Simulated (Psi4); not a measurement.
**TlF (SMILES [F][Tl]): PBE0/def2-QZVPD (density fitting, core potential, sweep point 6)**

What is the vertical ionisation energy of TlF at PBE0/def2-QZVPD (density fitting, core potential, sweep point 6)? The job is set up through a Python script.

The results are computed with Psi4 1.11.

**1. The molecule**

TlF has 2 atoms, charge 0, and is taken as a singlet. SMILES: `[F][Tl]`. Geometry: the measured bond length.

Bond lengths: F1–Tl2 2.084 Å.

**2. A single-point energy at PBE0/def2-QZVPD (density fitting, core potential, sweep point 6)**

Contents of job.py:

```python
import psi4

psi4.set_memory(1600000000)
psi4.set_num_threads(1)
psi4.core.set_output_file('run.log', False)

m = psi4.geometry("""
0 1
F      0.000000     0.000000     0.000000
Tl     0.000000     0.000000     2.084438
units angstrom
symmetry c1
""")

psi4.set_options({
    'reference': 'rks',
    'puream': True,
    'scf_type': 'df',
    'dft_radial_points': 99,
    'dft_spherical_points': 590,
})

E, wfn = psi4.energy('pbe0/def2-QZVPD', molecule=m, return_wfn=True)
print(f'total energy {E:.8f} hartree = {E * 27.211386:.5f} eV')
```

Command:

```bash
$ python job.py
```

run.log, cut to the lines that bear on the results:

```text
[...]
    !!!  WARNING: ECP capability is in beta. Please check occupations closely.  !!!
[...]
  Running in c1 symmetry.
[...]
  Nuclear repulsion =   47.981514833557057
[...]
  Multiplicity = 1
[...]
  Nalpha       = 15
  Nbeta        = 15
[...]
    Number of basis functions: 154
[...]
   @DF-RKS iter   1:  -272.15542420379876   -1.00737e+00   4.84960e-03 DIIS/ADIIS
[...]
   @DF-RKS iter   8:  -272.36750391473237   -7.25081e-07   8.45559e-07 DIIS
[...]
    Orbital Energies [Eh]
    ---------------------
    Doubly Occupied:
       1A    -24.651881     2A     -5.051243     3A     -3.018040
       4A     -3.018040     5A     -3.009206     6A     -1.077668
       7A     -0.660809     8A     -0.660809     9A     -0.653352
      10A     -0.653352    11A     -0.651580    12A     -0.422231
      13A     -0.330870    14A     -0.330870    15A     -0.291993
[...]
  @DF-RKS Final Energy:  -272.36750391473237
   => Energetics <=
    Nuclear Repulsion Energy =             47.9815148335570569
    One-Electron Energy =                -538.1030086881639818
    Two-Electron Energy =                 237.1089499773126477
    DFT Exchange-Correlation Energy =     -19.3549600374380901
    Empirical Dispersion Energy =           0.0000000000000000
    VV10 Nonlocal Energy =                  0.0000000000000000
    Total Energy =                       -272.3675039147323673
[...]
 Multipole Moments:
 ------------------------------------------------------------------------------------
     Multipole            Electronic (a.u.)      Nuclear  (a.u.)        Total (a.u.)
 ------------------------------------------------------------------------------------
 L = 1.  Multiply by 2.5417464519 to convert [e a0] to [Debye]
 Dipole X            :         -0.0000027            0.0000000           -0.0000027
 Dipole Y            :         -0.0000007            0.0000000           -0.0000007
 Dipole Z            :         27.0340485          -25.4273878            1.6066607
 Magnitude           :                                                    1.6066607
[...]
```

Standard output:

```text
total energy -272.36750391 hartree = -7411.49728 eV
```

Run time: 8.1 s. Hardware: 1 thread of Intel Xeon Platinum 8375C at 2.90GHz (Ice Lake), shared host; peak memory 0.73 GiB.

**3. The doublet cation at the same level**

Contents of ftl.py:

```python
import psi4

psi4.set_memory(1600000000)
psi4.set_num_threads(1)
psi4.set_output_file('run.log', False)

molecule = psi4.geometry("""
1 2
F      0.000000     0.000000     0.000000
Tl     0.000000     0.000000     2.084438
symmetry c1
""")

psi4.set_options({
    'basis': 'def2-QZVPD',
    'reference': 'uks',
    'puream': True,
    'scf_type': 'df',
    'dft_radial_points': 99,
    'dft_spherical_points': 590,
    'maxiter': 150,
})

E = psi4.energy("pbe0")
print(f'pbe0 energy: {E:.10f} Eh')
```

Command:

```bash
$ python ftl.py
```

run.log, cut to the lines that bear on the results:

```text
[...]
    !!!  WARNING: ECP capability is in beta. Please check occupations closely.  !!!
[...]
  Running in c1 symmetry.
[...]
  Nuclear repulsion =   47.981514833557057
[...]
  Multiplicity = 2
[...]
  Nalpha       = 15
  Nbeta        = 14
[...]
    Number of basis functions: 154
[...]
   @DF-UKS iter   1:  -271.85662105634634   -7.08567e-01   3.62126e-03 ADIIS/DIIS
[...]
   @DF-UKS iter  10:  -271.98767186625537   -1.23031e-07   5.78285e-07 DIIS
[...]
   @S^2 Observed:                7.621313242E-01
[...]
    Orbital Energies [Eh]
    ---------------------
    Alpha Occupied:
       1A    -25.031778     2A     -5.346743     3A     -3.310779
       4A     -3.310779     5A     -3.310541     6A     -1.444886
       7A     -0.958928     8A     -0.950251     9A     -0.950251
      10A     -0.948364    11A     -0.948364    12A     -0.762681
      13A     -0.669847    14A     -0.669847    15A     -0.614642
    Alpha Virtual:
      16A     -0.285760    17A     -0.285760    18A     -0.225924
      19A     -0.129484    20A     -0.079315    21A     -0.079315
      22A     -0.074328    23A     -0.074328    24A     -0.071311
      25A     -0.071311    26A     -0.068627    27A     -0.062346
[...]
  @DF-UKS Final Energy:  -271.98767186625537
   => Energetics <=
    Nuclear Repulsion Energy =             47.9815148335570569
    One-Electron Energy =                -528.8804323120007211
    Two-Electron Energy =                 228.0303303283168077
    DFT Exchange-Correlation Energy =     -19.1190847161285014
    Empirical Dispersion Energy =           0.0000000000000000
    VV10 Nonlocal Energy =                  0.0000000000000000
    Total Energy =                       -271.9876718662553685
[...]
 Multipole Moments:
 ------------------------------------------------------------------------------------
     Multipole            Electronic (a.u.)      Nuclear  (a.u.)        Total (a.u.)
 ------------------------------------------------------------------------------------
 L = 1.  Multiply by 2.5417464519 to convert [e a0] to [Debye]
 Dipole X            :         -0.0000077            0.0000000           -0.0000077
 Dipole Y            :         -0.0000004            0.0000000           -0.0000004
 Dipole Z            :         26.2997337          -25.4273878            0.8723459
 Magnitude           :                                                    0.8723459
[...]
```

The script printed:

```text
pbe0 energy: -271.9876718663 Eh
```

Wall time 14 s (1 thread of Intel Xeon Platinum 8375C at 2.90GHz (Ice Lake), shared host); peak memory 0.74 GiB.

**4. Summary of results**

Level: PBE0/def2-QZVPD (density fitting, core potential, sweep point 6).

| quantity | value |
| --- | --- |
| singlet TlF: total energy | -272.36750 Eh |
| singlet TlF: dipole moment | 4.08 D |
| singlet TlF: HOMO energy | -7.95 eV |
| singlet TlF: LUMO energy | -1.56 eV |
| singlet TlF: HOMO–LUMO gap | 6.38 eV |
| doublet cation: total energy | -271.98767 Eh |
| doublet cation: HOMO energy (highest over α and β) | -16.73 eV |
| doublet cation: LUMO energy (lowest over α and β) | -12.81 eV |
| doublet cation: ⟨S²⟩ | 0.762 |
| vertical ionisation energy (to the doublet cation) | 10.336 eV |

What this shows: The vertical ionisation energy comes to 10.34 eV (238 kcal/mol). −ε(HOMO) before ionisation, 7.95 eV, is 2.39 eV below this ionisation energy.
